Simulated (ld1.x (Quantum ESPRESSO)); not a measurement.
# Fluorine: generating and testing a PAW potential, part 2 of 2

Do these settings give a usable potential? It is generated, then checked for transferability, scattering, ghosts and hardness.

ld1.x (Quantum ESPRESSO) 7.5; LDA (PW92), scalar-relativistic. The steps go on from the part before.

## Step 3: Transferability test

File F.test.in:

```
 &input
   title='F', zed=9., rel=1, dft='PW', iswitch=2,
   config='[He] 2s2 2p5 3d-2'
 /
 &test
   file_pseudo='F.UPF', nconf=10,
   configts(1)='2s2 2p5',
   configts(2)='2s2 2p4',
   configts(3)='2s2 2p3',
   configts(4)='2s2 2p2',
   configts(5)='2s2 2p4.5',
   configts(6)='2s2 2p5.3',
   configts(7)='2s2 2p1',
   configts(8)='2s1 2p6',
   configts(9)='2s2 2p5', lsdts(9)=1,
   configts(10)='2s2 2p4', lsdts(10)=1
 /
```

On the command line:

```
$ ld1.x < F.test.in > F.test.out
```

F.test.out, the pseudopotential blocks:

```text
     ---------------------- Testing the pseudopotential ----------------------

     F
     scalar relativistic calculation

     atomic number is  9.00   valence charge is  7.00
     dft =SLA  PW   NOGX NOGC   lsd =0 sic =0 latt =0  beta=0.20 tr2=1.0E-14
     mesh =1105 r(mesh) =  99.76081 xmin = -7.00 dx = 0.01250

     n l     nl             e AE (Ry)        e PS (Ry)    De AE-PS (Ry)
     1 0     2S   1( 2.00)       -2.17916       -2.17922        0.00006
     2 1     2P   1( 5.00)       -0.83019       -0.83020        0.00002

     eps = 4.3E-16  iter =  4

     Etot =    -198.377594 Ry,     -99.188797 Ha,   -2699.064669 eV
     Etotps =   -57.926598 Ry,     -28.963299 Ha,    -788.131511 eV

     Ekin =      50.428680 Ry,      25.214340 Ha,     686.117145 eV
     Encl =    -131.483745 Ry,     -65.741872 Ha,   -1788.927480 eV
     Ehrt =      42.386086 Ry,      21.193043 Ha,     576.692083 eV
     Ecxc =     -19.257619 Ry,      -9.628810 Ha,    -262.013260 eV
     (Ecc =      -0.087109 Ry,      -0.043554 Ha,      -1.185175 eV)

     ---------------------- End of pseudopotential test ----------------------

     ---------------------- Testing the pseudopotential ----------------------

     F
     scalar relativistic calculation

     atomic number is  9.00   valence charge is  7.00
     dft =SLA  PW   NOGX NOGC   lsd =0 sic =0 latt =0  beta=0.20 tr2=1.0E-14
     mesh =1105 r(mesh) =  99.76081 xmin = -7.00 dx = 0.01250

     n l     nl             e AE (Ry)        e PS (Ry)    De AE-PS (Ry)
     1 0     2S   1( 2.00)       -3.46006       -3.46015        0.00009
     2 1     2P   1( 4.00)       -2.09172       -2.09175        0.00003

     eps = 7.7E-15  iter =  8

     Etot =    -196.940115 Ry,     -98.470057 Ha,   -2679.506764 eV
     Etotps =   -56.489014 Ry,     -28.244507 Ha,    -768.572192 eV
     dEtot_ae =       1.437480 Ry
     dEtot_ps =       1.437583 Ry,   Delta E=      -0.000104 Ry

     Ekin =      49.030967 Ry,      24.515484 Ha,     667.100297 eV
     Encl =    -121.146130 Ry,     -60.573065 Ha,   -1648.277073 eV
     Ehrt =      33.859059 Ry,      16.929529 Ha,     460.675966 eV
     Ecxc =     -18.232910 Ry,      -9.116455 Ha,    -248.071381 eV
     (Ecc =      -0.087109 Ry,      -0.043554 Ha,      -1.185175 eV)

     ---------------------- End of pseudopotential test ----------------------

     ---------------------- Testing the pseudopotential ----------------------

     F
     scalar relativistic calculation

     atomic number is  9.00   valence charge is  7.00
     dft =SLA  PW   NOGX NOGC   lsd =0 sic =0 latt =0  beta=0.20 tr2=1.0E-14
     mesh =1105 r(mesh) =  99.76081 xmin = -7.00 dx = 0.01250

     n l     nl             e AE (Ry)        e PS (Ry)    De AE-PS (Ry)
     1 0     2S   1( 2.00)       -4.96952       -4.96982        0.00029
     2 1     2P   1( 3.00)       -3.61028       -3.61047        0.00018

     eps = 8.3E-16  iter =  6

     Etot =    -194.109079 Ry,     -97.054540 Ha,   -2640.988564 eV
     Etotps =   -53.657778 Ry,     -26.828889 Ha,    -730.051261 eV
     dEtot_ae =       4.268515 Ry
     dEtot_ps =       4.268820 Ry,   Delta E=      -0.000305 Ry

     Ekin =      46.183105 Ry,      23.091553 Ha,     628.353158 eV
     Encl =    -108.036178 Ry,     -54.018089 Ha,   -1469.907088 eV
     Ehrt =      25.172737 Ry,      12.586368 Ha,     342.492529 eV
     Ecxc =     -16.977442 Ry,      -8.488721 Ha,    -230.989859 eV
     (Ecc =      -0.087109 Ry,      -0.043554 Ha,      -1.185175 eV)

     ---------------------- End of pseudopotential test ----------------------

     ---------------------- Testing the pseudopotential ----------------------

     F
     scalar relativistic calculation

     atomic number is  9.00   valence charge is  7.00
     dft =SLA  PW   NOGX NOGC   lsd =0 sic =0 latt =0  beta=0.20 tr2=1.0E-14
     mesh =1105 r(mesh) =  99.76081 xmin = -7.00 dx = 0.01250

     n l     nl             e AE (Ry)        e PS (Ry)    De AE-PS (Ry)
     1 0     2S   1( 2.00)       -6.67111       -6.67201        0.00090
     2 1     2P   1( 2.00)       -5.35437       -5.35503        0.00066

     eps = 3.6E-16  iter =  6

     Etot =    -189.644761 Ry,     -94.822381 Ha,   -2580.248426 eV
     Etotps =   -49.192921 Ry,     -24.596461 Ha,    -669.303788 eV
     dEtot_ae =       8.732833 Ry
     dEtot_ps =       8.733677 Ry,   Delta E=      -0.000844 Ry

     Ekin =      41.628863 Ry,      20.814432 Ha,     566.389538 eV
     Encl =     -92.290516 Ry,     -46.145258 Ha,   -1255.676439 eV
     Ehrt =      17.018176 Ry,       8.509088 Ha,     231.544082 eV
     Ecxc =     -15.549444 Ry,      -7.774722 Ha,    -211.560969 eV
     (Ecc =      -0.087109 Ry,      -0.043554 Ha,      -1.185175 eV)

     ---------------------- End of pseudopotential test ----------------------

     ---------------------- Testing the pseudopotential ----------------------

     F
     scalar relativistic calculation

     atomic number is  9.00   valence charge is  7.00
     dft =SLA  PW   NOGX NOGC   lsd =0 sic =0 latt =0  beta=0.20 tr2=1.0E-14
     mesh =1105 r(mesh) =  99.76081 xmin = -7.00 dx = 0.01250

     n l     nl             e AE (Ry)        e PS (Ry)    De AE-PS (Ry)
     1 0     2S   1( 2.00)       -2.78764       -2.78771        0.00007
     2 1     2P   1( 4.50)       -1.42591       -1.42593        0.00002

     eps = 9.0E-15  iter =  8

     Etot =    -197.816709 Ry,     -98.908354 Ha,   -2691.433431 eV
     Etotps =   -57.365664 Ry,     -28.682832 Ha,    -780.499622 eV
     dEtot_ae =       0.560886 Ry
     dEtot_ps =       0.560933 Ry,   Delta E=      -0.000048 Ry

     Ekin =      49.893144 Ry,      24.946572 Ha,     678.830802 eV
     Encl =    -126.676184 Ry,     -63.338092 Ha,   -1723.517281 eV
     Ehrt =      38.195937 Ry,      19.097968 Ha,     519.682195 eV
     Ecxc =     -18.778561 Ry,      -9.389281 Ha,    -255.495338 eV
     (Ecc =      -0.087109 Ry,      -0.043554 Ha,      -1.185175 eV)

     ---------------------- End of pseudopotential test ----------------------

     ---------------------- Testing the pseudopotential ----------------------

     F
     scalar relativistic calculation

     atomic number is  9.00   valence charge is  7.00
     dft =SLA  PW   NOGX NOGC   lsd =0 sic =0 latt =0  beta=0.20 tr2=1.0E-14
     mesh =1105 r(mesh) =  99.76081 xmin = -7.00 dx = 0.01250

     n l     nl             e AE (Ry)        e PS (Ry)    De AE-PS (Ry)
     1 0     2S   1( 2.00)       -1.84976       -1.84982        0.00006
     2 1     2P   1( 5.30)       -0.51071       -0.51073        0.00002

     eps = 7.8E-15  iter =  8

     Etot =    -198.577940 Ry,     -99.288970 Ha,   -2701.790515 eV
     Etotps =   -58.126967 Ry,     -29.063483 Ha,    -790.857674 eV
     dEtot_ae =      -0.200346 Ry
     dEtot_ps =      -0.200369 Ry,   Delta E=       0.000023 Ry

     Ekin =      50.610408 Ry,      25.305204 Ha,     688.589680 eV
     Encl =    -133.996278 Ry,     -66.998139 Ha,   -1823.112235 eV
     Ehrt =      44.766503 Ry,      22.383252 Ha,     609.079303 eV
     Ecxc =     -19.507600 Ry,      -9.753800 Ha,    -265.414423 eV
     (Ecc =      -0.087109 Ry,      -0.043554 Ha,      -1.185175 eV)

     ---------------------- End of pseudopotential test ----------------------

     ---------------------- Testing the pseudopotential ----------------------

     F
     scalar relativistic calculation

     atomic number is  9.00   valence charge is  7.00
     dft =SLA  PW   NOGX NOGC   lsd =0 sic =0 latt =0  beta=0.20 tr2=1.0E-14
     mesh =1105 r(mesh) =  99.76081 xmin = -7.00 dx = 0.01250

     n l     nl             e AE (Ry)        e PS (Ry)    De AE-PS (Ry)
     1 0     2S   1( 2.00)       -8.54051       -8.54246        0.00195
     2 1     2P   1( 1.00)       -7.30165       -7.30284        0.00119

     eps = 3.8E-15  iter =  6

     Etot =    -183.332949 Ry,     -91.666474 Ha,   -2494.371840 eV
     Etotps =   -42.879971 Ry,     -21.439985 Ha,    -583.411726 eV
     dEtot_ae =      15.044645 Ry
     dEtot_ps =      15.046627 Ry,   Delta E=      -0.001981 Ry

     Ekin =      35.155367 Ry,      17.577683 Ha,     478.313130 eV
     Encl =     -73.986693 Ry,     -36.993346 Ha,   -1006.640237 eV
     Ehrt =       9.954174 Ry,       4.977087 Ha,     135.433431 eV
     Ecxc =     -14.002818 Ry,      -7.001409 Ha,    -190.518050 eV
     (Ecc =      -0.087109 Ry,      -0.043554 Ha,      -1.185175 eV)

     ---------------------- End of pseudopotential test ----------------------

     ---------------------- Testing the pseudopotential ----------------------

     F
     scalar relativistic calculation

     atomic number is  9.00   valence charge is  7.00
     dft =SLA  PW   NOGX NOGC   lsd =0 sic =0 latt =0  beta=0.20 tr2=1.0E-14
     mesh =1105 r(mesh) =  99.76081 xmin = -7.00 dx = 0.01250

     n l     nl             e AE (Ry)        e PS (Ry)    De AE-PS (Ry)
     1 0     2S   1( 1.00)       -2.21471       -2.21475        0.00004
     2 1     2P   1( 6.00)       -0.86015       -0.86018        0.00003

     eps = 2.2E-15  iter =  8

     Etot =    -197.025824 Ry,     -98.512912 Ha,   -2680.672904 eV
     Etotps =   -56.574801 Ry,     -28.287401 Ha,    -769.739383 eV
     dEtot_ae =       1.351770 Ry
     dEtot_ps =       1.351797 Ry,   Delta E=      -0.000027 Ry

     Ekin =      48.949472 Ry,      24.474736 Ha,     665.991489 eV
     Encl =    -128.536428 Ry,     -64.268214 Ha,   -1748.827193 eV
     Ehrt =      42.147822 Ry,      21.073911 Ha,     573.450329 eV
     Ecxc =     -19.135667 Ry,      -9.567833 Ha,    -260.354008 eV
     (Ecc =      -0.087109 Ry,      -0.043554 Ha,      -1.185175 eV)

     ---------------------- End of pseudopotential test ----------------------

     ---------------------- Testing the pseudopotential ----------------------

     F
     scalar relativistic calculation

     atomic number is  9.00   valence charge is  7.00
     dft =SLA  PW   NOGX NOGC   lsd =1 sic =0 latt =0  beta=0.20 tr2=1.0E-14
     mesh =1105 r(mesh) =  99.76081 xmin = -7.00 dx = 0.01250

     n l     nl             e AE (Ry)        e PS (Ry)    De AE-PS (Ry)
     1 0     2S   1( 1.00)       -2.23352       -2.23359        0.00007
     2 1     2P   1( 3.00)       -0.88314       -0.88312       -0.00003
     1 0     2S   2( 1.00)       -2.11374       -2.11381        0.00007
     2 1     2P   2( 2.00)       -0.76702       -0.76709        0.00007

     eps = 6.1E-16  iter =  9

     Etot =    -198.406610 Ry,     -99.203305 Ha,   -2699.459451 eV
     Etotps =   -57.955591 Ry,     -28.977795 Ha,    -788.525985 eV
     dEtot_ae =      -0.029016 Ry
     dEtot_ps =      -0.028993 Ry,   Delta E=      -0.000023 Ry

     Ekin =      50.459761 Ry,      25.229880 Ha,     686.540021 eV
     Encl =    -131.529942 Ry,     -65.764971 Ha,   -1789.556025 eV
     Ehrt =      42.407835 Ry,      21.203917 Ha,     576.987986 eV
     Ecxc =     -19.293245 Ry,      -9.646622 Ha,    -262.497966 eV
     (Ecc =      -0.087109 Ry,      -0.043554 Ha,      -1.185175 eV)

     ---------------------- End of pseudopotential test ----------------------

     ---------------------- Testing the pseudopotential ----------------------

     F
     scalar relativistic calculation

     atomic number is  9.00   valence charge is  7.00
     dft =SLA  PW   NOGX NOGC   lsd =1 sic =0 latt =0  beta=0.20 tr2=1.0E-14
     mesh =1105 r(mesh) =  99.76081 xmin = -7.00 dx = 0.01250

     n l     nl             e AE (Ry)        e PS (Ry)    De AE-PS (Ry)
     1 0     2S   1( 1.00)       -3.57113       -3.57129        0.00016
     2 1     2P   1( 3.00)       -2.20563       -2.20555       -0.00008
     1 0     2S   2( 1.00)       -3.29539       -3.29551        0.00012
     2 1     2P   2( 1.00)       -1.92429       -1.92444        0.00014

     eps = 5.7E-16  iter =  9

     Etot =    -197.080076 Ry,     -98.540038 Ha,   -2681.411028 eV
     Etotps =   -56.628872 Ry,     -28.314436 Ha,    -770.475059 eV
     dEtot_ae =       1.297519 Ry
     dEtot_ps =       1.297725 Ry,   Delta E=      -0.000207 Ry

     Ekin =      49.178817 Ry,      24.589408 Ha,     669.111888 eV
     Encl =    -121.354519 Ry,     -60.677259 Ha,   -1651.112339 eV
     Ehrt =      33.944995 Ry,      16.972497 Ha,     461.845181 eV
     Ecxc =     -18.398165 Ry,      -9.199083 Ha,    -250.319789 eV
     (Ecc =      -0.087109 Ry,      -0.043554 Ha,      -1.185175 eV)

     ---------------------- End of pseudopotential test ----------------------
```

Energies count from the reference configuration 2s2 2p5; the error is all-electron less pseudo. Spin-polarised rows fill open shells by Hund's rule and count from the unpolarised reference.

| valence configuration | charge | ΔE all-electron (eV) | error AE − PS (meV) |
| --- | --- | --- | --- |
| 2s2 2p4 | +1 | 19.558 | -1.4 |
| 2s2 2p3 | +2 | 58.076 | -4.1 |
| 2s2 2p2 | +3 | 118.816 | -11 |
| 2s2 2p4.5 | +0.5 | 7.631 | -0.7 |
| 2s2 2p5.3 | -0.3 | -2.726 | +0.3 |
| 2s2 2p1 | +4 | 204.693 | -27 |
| 2s1 2p6 | 0 | 18.392 | -0.4 |
| 2s2 2p5 (spin-polarised) | 0 | -0.395 | -0.3 |
| 2s2 2p4 (spin-polarised) | +1 | 17.654 | -2.8 |

## Step 4: Logarithmic derivatives

Taken from the files of the generation run. The phase is arctan(r·u′/u) with u = r·R, unwrapped, with energies in Ry. A pole is an energy at which the radial function vanishes at the test radius. The pseudo phase is shifted by a multiple of π to meet the all-electron one at the reference energy. Levels narrower than the energy grid can be missing from the poles. Left out: d, where the overlap operator is not positive , so their phases aren't trusted. The last column is the largest difference on the grid between −1 and +1 Ry.

```tsv
channel	radius (bohr)	reference (Ry)	poles AE	poles PS	window around the reference with phases within 0.05 rad (Ry)	largest difference near zero (rad)
s	0.95	-2.18	none	none	the whole range	0.000
p	0.95	-0.83	none	none	the whole range	0.000
```

Phases (rad) along the scan:

| E (Ry) | s AE | s PS | p AE | p PS |
| --- | --- | --- | --- | --- |
| -4.00 | 0.300 | 0.300 | 0.804 | 0.804 |
| -3.52 | 0.117 | 0.116 | 0.715 | 0.715 |
| -3.04 | -0.089 | -0.090 | 0.601 | 0.601 |
| -2.56 | -0.303 | -0.303 | 0.454 | 0.454 |
| -2.08 | -0.507 | -0.507 | 0.264 | 0.264 |
| -1.60 | -0.686 | -0.686 | 0.031 | 0.031 |
| -1.12 | -0.837 | -0.837 | -0.232 | -0.232 |
| -0.64 | -0.961 | -0.961 | -0.493 | -0.493 |
| -0.16 | -1.061 | -1.061 | -0.722 | -0.722 |
| 0.32 | -1.143 | -1.143 | -0.907 | -0.907 |
| 0.80 | -1.210 | -1.210 | -1.051 | -1.051 |
| 1.28 | -1.266 | -1.266 | -1.162 | -1.162 |
| 1.76 | -1.314 | -1.314 | -1.250 | -1.250 |
| 2.24 | -1.354 | -1.354 | -1.320 | -1.320 |
| 2.72 | -1.389 | -1.389 | -1.377 | -1.377 |
| 3.20 | -1.419 | -1.419 | -1.424 | -1.424 |
| 3.68 | -1.446 | -1.446 | -1.464 | -1.464 |
| 4.16 | -1.470 | -1.470 | -1.499 | -1.499 |
| 4.64 | -1.492 | -1.492 | -1.529 | -1.529 |

## Step 5: Cutoff and ghost test in a Bessel basis

This step uses the generator's waves and projectors in a separate script. Basis: spherical Bessel functions vanishing at 20 bohr, q² up to the cutoff; potential fixed at the reference.

No cutoffs are read. The overlap operator is not positive in d (lowest eigenvalue -4.016), so the test is not defined there. Ghost test: ghost state, bound below the all-electron valence or empty levels of the same l: s at -159.2 eV (d not tested).

## Step 6: Outcome

The summary covers parts 1 to 2.

```
                                                quantity                 value
                                                 cutoffs        not determined
                                            bound ghosts       s at -159.23 eV
         largest test error (AE − PS), unpolarised tests  -27 meV, for 2s2 2p1
largest phase difference near zero energy, channels read             0.000 rad
         lowest eigenvalue of the overlap (Bessel basis)            -4.016 (d)
```

In words: A bound ghost (s) makes it unfit for use: electrons can fall into a state that the atom doesn't have. The overlap operator is not positive definite in d, so a plane-wave run would break down once the basis is large enough. By total energies transferability is fair: the largest error is 27 meV on 204.7 eV, for 2s2 2p1. No cutoffs are read. Near zero energy the phases of the channels with partial waves that could be evaluated agree within 0.001 rad. All of this concerns the isolated atom, not yet a solid.

Cost: the run behind this took 1.6 s (wall time) on one thread of Arm Neoverse V1. The machine was shared with other jobs.
